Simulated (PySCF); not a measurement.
# C6H7FO: a tour of settings, part 2 of 2

PySCF 2.14.0. Atoms count from 0.

### 5 J couplings: LDA/Sadlej pVTZ

What the job is given:

```
{"job": {"kind": "j", "xc": "LDA", "basis": "Sadlej pVTZ", "scf": {"guess": "huckel"}}, "charge": 0, "multiplicity": 1}
C     -2.077295     0.150622     0.230006
C     -0.590753     0.235822     0.102965
C      0.078959     1.382004     0.197772
O      1.429152     1.519630     0.111344
C      2.138649     0.385192    -0.067266
C      1.614188    -0.831388    -0.171729
C      0.136942    -1.044573    -0.192434
F     -0.243205    -1.499889    -1.476341
H     -2.344224    -0.495751     1.066284
H     -2.511310     1.133439     0.388457
H     -2.499372    -0.285512    -0.674509
H     -0.400385     2.331349     0.385639
H      3.200256     0.581329    -0.084033
H      2.246271    -1.691619    -0.309423
H     -0.182287    -1.862665     0.471357
```

Level: LDA/Sadlej pVTZ indirect spin-spin coupling, non-relativistic, gas phase.

Standard output:

```text
final grid: 127664 points
cycle   1  E = -388.7738748742  dE =  1.262e+01  |g| = 7.600e+00  |ddm| = 1.571e+02
cycle   2  E = -316.6983101252  dE =  7.208e+01  |g| = 1.386e+01  |ddm| = 1.278e+03
cycle   3  E = -400.3491471412  dE = -8.365e+01  |g| = 4.415e+00  |ddm| = 1.304e+03
cycle   4  E = -394.2968635908  dE =  6.052e+00  |g| = 5.325e+00  |ddm| = 4.198e+01
cycle   5  E = -404.0516815192  dE = -9.755e+00  |g| = 1.626e+00  |ddm| = 3.657e+01
cycle   6  E = -404.4709935344  dE = -4.193e-01  |g| = 1.016e+00  |ddm| = 1.215e+01
cycle   7  E = -404.6414008659  dE = -1.704e-01  |g| = 3.798e-01  |ddm| = 1.001e+01
cycle   8  E = -404.6720394577  dE = -3.064e-02  |g| = 1.287e-01  |ddm| = 3.683e+00
cycle   9  E = -404.6749001951  dE = -2.861e-03  |g| = 7.378e-02  |ddm| = 1.184e+00
cycle  10  E = -404.6759994148  dE = -1.099e-03  |g| = 2.675e-02  |ddm| = 5.510e-01
cycle  11  E = -404.6761530476  dE = -1.536e-04  |g| = 6.173e-03  |ddm| = 2.633e-01
cycle  12  E = -404.6761617975  dE = -8.750e-06  |g| = 2.630e-03  |ddm| = 7.044e-02
cycle  13  E = -404.6761630101  dE = -1.213e-06  |g| = 1.298e-03  |ddm| = 2.188e-02
cycle  14  E = -404.6761634285  dE = -4.184e-07  |g| = 5.422e-04  |ddm| = 1.195e-02
cycle  15  E = -404.6761634968  dE = -6.830e-08  |g| = 7.570e-05  |ddm| = 4.511e-03
cycle  16  E = -404.6761634981  dE = -1.299e-09  |g| = 2.553e-05  |ddm| = 1.014e-03
cycle  17  E = -404.6761634982  dE = -4.343e-11  |g| = 2.143e-05  |ddm| = 4.225e-04
converged SCF energy = -404.6761634982

Indirect spin-spin couplings (Hz)
  i      j    bonds     total        FC       PSO       DSO        SD
  0 C    1 C    1     28.751    29.775    -1.281     0.257         -
  0 C    2 C    2      8.637     8.718    -0.083     0.002         -
  0 C    3 O    3      0.099    -0.191     0.249     0.041         -
  0 C    4 C    4     -0.208    -0.151     0.012    -0.068         -
  0 C    5 C    3      1.636     1.587     0.112    -0.062         -
  0 C    6 C    2      2.463     2.580    -0.153     0.036         -
  0 C    7 F    3     -2.771    -2.075    -0.644     0.016    -0.069
  0 C    8 H    1     89.006    87.257     0.991     0.759         -
  0 C    9 H    1     89.243    87.534     0.960     0.750         -
  0 C   10 H    1     91.959    90.316     0.869     0.774         -
  0 C   11 H    3      3.285     3.338    -0.082     0.029         -
  0 C   12 H    5      0.431     0.541     0.236    -0.346         -
  0 C   13 H    4      0.741     0.818     0.254    -0.332         -
  0 C   14 H    3      2.603     2.543    -0.028     0.087         -
  1 C    2 C    1     64.955    72.936    -8.294     0.314         -
  1 C    3 O    2      5.060     3.051     1.999     0.010         -
  1 C    4 C    3      7.591     7.552     0.014     0.025         -
  1 C    5 C    2      0.850     0.329     0.462     0.059         -
  1 C    6 C    1     27.711    29.209    -1.849     0.350         -
  1 C    7 F    2     10.889    10.114    -0.274     0.161     0.888
  1 C    8 H    2     -3.024    -2.995    -0.062     0.033         -
  1 C    9 H    2     -2.719    -2.465    -0.232    -0.023         -
  1 C   10 H    2     -3.768    -3.732    -0.091     0.055         -
  1 C   11 H    2      7.169     8.518    -1.072    -0.277         -
  1 C   12 H    4     -0.676    -0.465     0.209    -0.420         -
  1 C   13 H    3      3.682     3.759     0.314    -0.390         -
  1 C   14 H    2     -0.849    -0.674    -0.274     0.100         -
  2 C    3 O    1     34.833    31.461     3.523    -0.151         -
  2 C    4 C    2     -2.704    -2.196    -0.479    -0.028         -
  2 C    5 C    3      6.626     6.642    -0.034     0.018         -
  2 C    6 C    2      1.124     0.985     0.098     0.041         -
  2 C    7 F    3     -3.634    -2.284    -0.770    -0.155    -0.424
  2 C    8 H    3      3.042     3.171     0.134    -0.263         -
  2 C    9 H    3      6.212     6.327    -0.316     0.201         -
  2 C   10 H    3      2.798     2.935     0.126    -0.264         -
  2 C   11 H    1    141.732   140.898    -0.350     1.184         -
  2 C   12 H    3      5.613     6.014     0.217    -0.618         -
  2 C   13 H    4     -0.253    -0.034     0.219    -0.438         -
  2 C   14 H    3      1.519     1.629     0.222    -0.333         -
  3 O    4 C    1     34.527    30.371     4.302    -0.146         -
  3 O    5 C    2      5.024     2.866     2.138     0.020         -
  3 O    6 C    3     -3.233    -3.363     0.135    -0.004         -
  3 O    7 F    4     -1.602    -0.737     0.459     0.107    -1.430
  3 O    9 H    4      0.175    -0.074     0.130     0.119         -
  3 O   11 H    2    -19.139   -19.531     0.310     0.082         -
  3 O   12 H    2    -19.509   -20.040     0.428     0.103         -
  3 O   13 H    3     -1.848    -2.594     0.457     0.289         -
  3 O   14 H    4     -0.376    -0.583     0.016     0.191         -
  4 C    5 C    1     59.900    67.969    -8.340     0.270         -
  4 C    6 C    2     -0.432    -0.536     0.071     0.032         -
  4 C    7 F    3     -3.882    -2.208    -1.036    -0.160    -0.478
  4 C    8 H    5     -0.183    -0.082     0.140    -0.241         -
  4 C   10 H    5     -0.236    -0.120     0.148    -0.264         -
  4 C   11 H    3      5.200     5.605     0.215    -0.621         -
  4 C   12 H    1    142.346   141.622    -0.392     1.116         -
  4 C   13 H    2      9.692    11.173    -1.191    -0.290         -
  4 C   14 H    3      2.417     2.532     0.225    -0.340         -
  5 C    6 C    1     28.382    29.909    -1.845     0.318         -
  5 C    7 F    2     11.506    11.904    -1.119     0.093     0.628
  5 C    9 H    4      0.870     0.949     0.227    -0.306         -
  5 C   10 H    4     -0.204    -0.121     0.165    -0.248         -
  5 C   11 H    4     -0.607    -0.383     0.230    -0.454         -
  5 C   12 H    2      8.395     9.711    -0.922    -0.393         -
  5 C   13 H    1    125.283   124.159     0.070     1.054         -
  5 C   14 H    2     -0.510    -0.295    -0.223     0.008         -
  6 C    7 F    1   -253.586  -299.740    28.134     0.961    17.059
  6 C    8 H    3      1.102     1.124    -0.156     0.134         -
  6 C    9 H    3      6.426     6.573     0.195    -0.341         -
  6 C   10 H    3      1.807     1.845    -0.153     0.115         -
  6 C   11 H    3      3.335     3.481     0.260    -0.405         -
  6 C   12 H    3      4.063     4.244     0.225    -0.406         -
  6 C   13 H    2      0.436     0.800    -0.303    -0.061         -
  6 C   14 H    1    114.654   113.898    -0.606     1.362         -
  7 F    8 H    4     -0.157    -0.132     0.718    -0.523    -0.221
  7 F    9 H    4     -0.457     0.228     0.614    -1.112    -0.187
  7 F   10 H    4     -1.618    -1.678    -0.866     1.070    -0.144
  7 F   11 H    4     -2.227    -2.063     0.745    -1.251     0.342
  7 F   12 H    4     -2.506    -2.479     0.755    -1.200     0.418
  7 F   13 H    3      0.405    -0.798     1.337    -0.255     0.122
  7 F   14 H    2     49.078    46.535     6.472    -0.431    -3.497
  8 H    9 H    2     -8.273    -7.818     2.018    -2.473         -
  8 H   10 H    2    -10.070    -9.718     1.903    -2.255         -
  8 H   11 H    4     -1.426    -1.145     0.731    -1.013         -
  8 H   12 H    6     -0.468    -0.142     0.844    -1.171         -
  8 H   13 H    5     -0.369    -0.118     0.703    -0.954         -
  8 H   14 H    4     -0.154    -0.554    -1.069     1.469         -
  9 H   10 H    2     -8.114    -7.656     1.970    -2.428         -
  9 H   11 H    4      0.320    -0.188    -1.230     1.738         -
  9 H   12 H    6     -0.371    -0.030     0.871    -1.212         -
  9 H   14 H    4     -0.474    -0.092     1.049    -1.431         -
 10 H   11 H    4     -1.382    -1.089     0.746    -1.039         -
 10 H   12 H    6     -0.445    -0.099     0.898    -1.244         -
 10 H   13 H    5     -0.392    -0.097     0.861    -1.156         -
 10 H   14 H    4     -0.254    -0.237     0.045    -0.062         -
 11 H   12 H    4     -0.447     0.131     1.509    -2.087         -
 11 H   13 H    5     -0.230     0.382     1.341    -1.953         -
 11 H   14 H    4     -0.259     0.246     1.223    -1.728         -
 12 H   13 H    3      3.151     3.376     0.221    -0.446         -
 12 H   14 H    4     -0.582    -0.106     1.193    -1.668         -
 13 H   14 H    3      3.302     3.321     0.166    -0.185         -
```

It took 87 s on 1 thread of Intel Xeon Platinum 8259CL at 2.50GHz, shared host; peak memory 0.79 GiB.

The basis is not made for couplings: without tight functions at the nuclei these values are rough.

A choice of the couplings up to four bonds, sorted by the number of bonds, with means over like pairs; isotopes 13C, 19F, 1H, 17O:

| pair | bonds | J (Hz) | Fermi contact (Hz) | dihedral (°) |
| --- | --- | --- | --- | --- |
| C6–F7 | 1 | -253.6 | -299.7 | – |
| C4–H12 | 1 | 142.3 | 141.6 | – |
| C2–H11 | 1 | 141.7 | 140.9 | – |
| C5–H13 | 1 | 125.3 | 124.2 | – |
| C6–H14 | 1 | 114.7 | 113.9 | – |
| C0–H8 | 1 | 90.1 | 88.4 | – |
| C1–C2 | 1 | 65.0 | 72.9 | – |
| C4–C5 | 1 | 59.9 | 68.0 | – |
| C2–O3 | 1 | 34.8 | 31.5 | – |
| F7–H14 | 2 | 49.1 | 46.5 | – |
| O3–H12 | 2 | -19.5 | -20.0 | – |
| O3–H11 | 2 | -19.1 | -19.5 | – |
| C5–F7 | 2 | 11.5 | 11.9 | – |
| C1–F7 | 2 | 10.9 | 10.1 | – |
| C4–H13 | 2 | 9.7 | 11.2 | – |
| H8–H9 | 2 | -8.8 | -8.4 | – |
| C0–C2 | 2 | 8.6 | 8.7 | – |
| C5–H12 | 2 | 8.4 | 9.7 | – |
| C1–C4 | 3 | 7.6 | 7.6 | – |
| C2–C5 | 3 | 6.6 | 6.6 | – |
| C2–H12 | 3 | 5.6 | 6.0 | -178 |
| C4–H11 | 3 | 5.2 | 5.6 | 177 |
| C6–H12 | 3 | 4.1 | 4.2 | -178 |
| C2–H8 | 3 | 4.0 | 4.1 | – |
| C4–F7 | 3 | -3.9 | -2.2 | 112 |
| C1–H13 | 3 | 3.7 | 3.8 | 176 |
| C2–F7 | 3 | -3.6 | -2.3 | -113 |
| F7–H12 | 4 | -2.5 | -2.5 | – |
| F7–H11 | 4 | -2.2 | -2.1 | – |
| O3–F7 | 4 | -1.6 | -0.7 | – |

The spin-dipole term was solved for some atoms only; pairs without it lack that part.

The response was solved for the nuclei of C, F, H alone, so couplings that need other nuclei can be missing.

Quadrupole couplings from the field gradients of the same density:

| atom | isotope | eQq/h (MHz) | η |
| --- | --- | --- | --- |
| O3 | 17O | -8.614 | 0.33 |

Shifts (PBE0/pcSseg-1, scaled to CDCl3) and these couplings together give the proton spectrum at 400 MHz below.

1H NMR δ 6.69 (dd, J = 3.2, 2.5 Hz, 1H), 6.54 (d, J = 2.2 Hz, 1H), 5.54 (dd, J = 49.1, 3.3 Hz, 1H), 5.35 (t, J = 3.2 Hz, 1H), 2.00 (s, 3H).

### 6 Excited states and response: PBE0/def2-SVPD

Same as in step 5 but for these lines:

```diff
@@ -1,2 +1,2 @@
-{"job": {"kind": "j", "xc": "LDA", "basis": "Sadlej pVTZ", "scf": {"guess": "huckel"}}, "charge": 0, "multiplicity": 1}
+{"job": {"kind": "uv", "xc": "PBE0", "basis": "def2-SVPD", "nstates": 25, "ntriplets": 0, "tda": true}, "charge": 0, "multiplicity": 1}
 C     -2.077295     0.150622     0.230006
```

With the program's defaults for keys left out, this is: TDA PBE0/def2-SVPD, vertical, gas phase, core orbitals frozen in the response.

Standard output:

```text
coarse grid: 13032 points
cycle   1  E = -407.0166431729  dE =  1.253e+00  |g| = 5.939e-01  |ddm| = 7.160e+00
cycle   2  E = -406.9674652468  dE =  4.918e-02  |g| = 8.176e-01  |ddm| = 2.059e+00
cycle   3  E = -407.0857305688  dE = -1.183e-01  |g| = 9.145e-02  |ddm| = 1.017e+00
cycle   4  E = -407.0871426210  dE = -1.412e-03  |g| = 3.646e-02  |ddm| = 2.272e-01
cycle   5  E = -407.0874133432  dE = -2.707e-04  |g| = 8.175e-03  |ddm| = 8.178e-02
cycle   6  E = -407.0874222825  dE = -8.939e-06  |g| = 4.310e-03  |ddm| = 1.722e-02
cycle   7  E = -407.0874257081  dE = -3.426e-06  |g| = 9.300e-04  |ddm| = 7.396e-03
final grid: 127664 points
cycle   8  E = -407.1524964836  dE = -3.575e-05  |g| = 1.196e-02  |ddm| = 2.255e-01
cycle   9  E = -407.1524434671  dE =  5.302e-05  |g| = 2.018e-02  |ddm| = 4.931e-02
cycle  10  E = -407.1525247373  dE = -8.127e-05  |g| = 2.455e-03  |ddm| = 3.308e-02
cycle  11  E = -407.1525262867  dE = -1.549e-06  |g| = 4.440e-04  |ddm| = 5.598e-03
cycle  12  E = -407.1525263249  dE = -3.822e-08  |g| = 1.663e-04  |ddm| = 8.647e-04
cycle  13  E = -407.1525263307  dE = -5.778e-09  |g| = 2.344e-05  |ddm| = 3.203e-04
cycle  14  E = -407.1525263308  dE = -7.117e-11  |g| = 1.419e-05  |ddm| = 7.051e-05
converged SCF energy = -407.1525263308

Static polarisability (au): isotropic 72.274, principal 52.360 77.304 87.156

Singlet excitations
state   eV       nm        f      main configurations
  1   5.9780    207.4   0.10470   H->L 0.94
  2   6.3601    194.9   0.05502   H->L+1 0.68, H-1->L 0.23
  3   6.4980    190.8   0.01059   H->L+2 0.89
  4   7.0440    176.0   0.00679   H->L+3 0.88
  5   7.3326    169.1   0.00996   H->L+4 0.89
  6   7.5885    163.4   0.03004   H-1->L+1 0.53, H-1->L+2 0.30
  7   7.6473    162.1   0.01610   H-1->L+1 0.34, H->L+5 0.27, H-1->L+2 0.23
  8   7.7586    159.8   0.01891   H->L+5 0.55, H-1->L+2 0.29
  9   7.8334    158.3   0.00977   H-2->L 0.92
 10   7.9331    156.3   0.03090   H-3->L 0.90
 11   8.0521    154.0   0.06941   H->L+6 0.70
 12   8.1269    152.6   0.24244   H-1->L 0.23, H->L+7 0.18, H-1->L+3 0.14
 13   8.2620    150.1   0.00875   H-2->L+1 0.47, H-1->L+3 0.39
 14   8.2860    149.6   0.00659   H->L+7 0.47, H-2->L+1 0.25, H-1->L+3 0.21
 15   8.3457    148.6   0.09908   H->L+8 0.27, H->L+7 0.24, H-1->L+3 0.12
 16   8.3889    147.8   0.03140   H-3->L+1 0.55, H->L+8 0.34
 17   8.5239    145.5   0.17852   H-3->L+1 0.27, H->L+8 0.24, H-1->L 0.14
 18   8.5766    144.6   0.01601   H-1->L+4 0.86, H->L+6 0.08
 19   8.7730    141.3   0.00812   H-1->L+5 0.50, H->L+9 0.38
 20   8.9214    139.0   0.02633   H->L+9 0.54, H-1->L+5 0.29
 21   9.0072    137.7   0.00232   H-4->L 0.89
 22   9.0770    136.6   0.00548   H-2->L+2 0.91
 23   9.0796    136.6   0.01827   H->L+11 0.61, H->L+10 0.14, H-1->L+6 0.09
 24   9.1449    135.6   0.13595   H->L+10 0.46, H->L+11 0.23, H-3->L+2 0.08
 25   9.2066    134.7   0.06870   H-3->L+2 0.81
```

It took 49 s on 1 thread of Intel Xeon Platinum 8259CL at 2.50GHz, shared host; peak memory 0.94 GiB.

This run: HOMO -6.90 eV, LUMO -0.07 eV; lowest singlet 5.98 eV.

### 7 Summary of results

The summary covers parts 1 to 2.

| quantity | value |
| --- | --- |
| 13C shifts against TMS (PBE0/pcSseg-1) | 151.0, 145.7, 118.8, 107.4, 84.2, 18.5 ppm |
| 1H shifts against TMS (PBE0/pcSseg-1, means over atoms taken as alike) | 6.99, 6.82, 5.77, 5.57, 2.01 ppm |
| 17O shifts against H2O (PBE0/pcSseg-1) | 197.9 ppm |
| 19F shifts against CFCl3 (PBE0/pcSseg-1) | -144.7 ppm |
| surface potential, least and greatest | -1.31 V and 1.16 V |
| lowest singlet (PBE0/def2-SVPD) | 5.82 eV (213 nm), f = 0.077 |
| lowest triplet | 4.22 eV |
| largest coupling of the table (LDA/Sadlej pVTZ) | 1J(C,F) C6–F7, -253.6 Hz |

**Reading.** Single values in the summary come from the first run of each kind that ended normally (PBE0/pcSseg-1; PBE0/def2-SVPD; LDA/Sadlej pVTZ), which need not be the best level. At PBE0/pcSseg-1: Shielding is most anisotropic at O3 (span 325 ppm, paramagnetic term -257 ppm). The first singlet state (HOMO→LUMO 0.98) lies at 5.82 eV and is bright. The lowest triplet lies 1.59 eV below the lowest singlet (triplets in Tamm-Dancoff, singlets in full TDDFT). Of the pairs tabulated at LDA/Sadlej pVTZ, C6–F7 couples most strongly (-253.6 Hz; Fermi contact -299.7 Hz). Couplings across rotatable bonds belong to this one conformer; where others are populated, the observed values are averages. Couplings from bases without tight functions are rough.
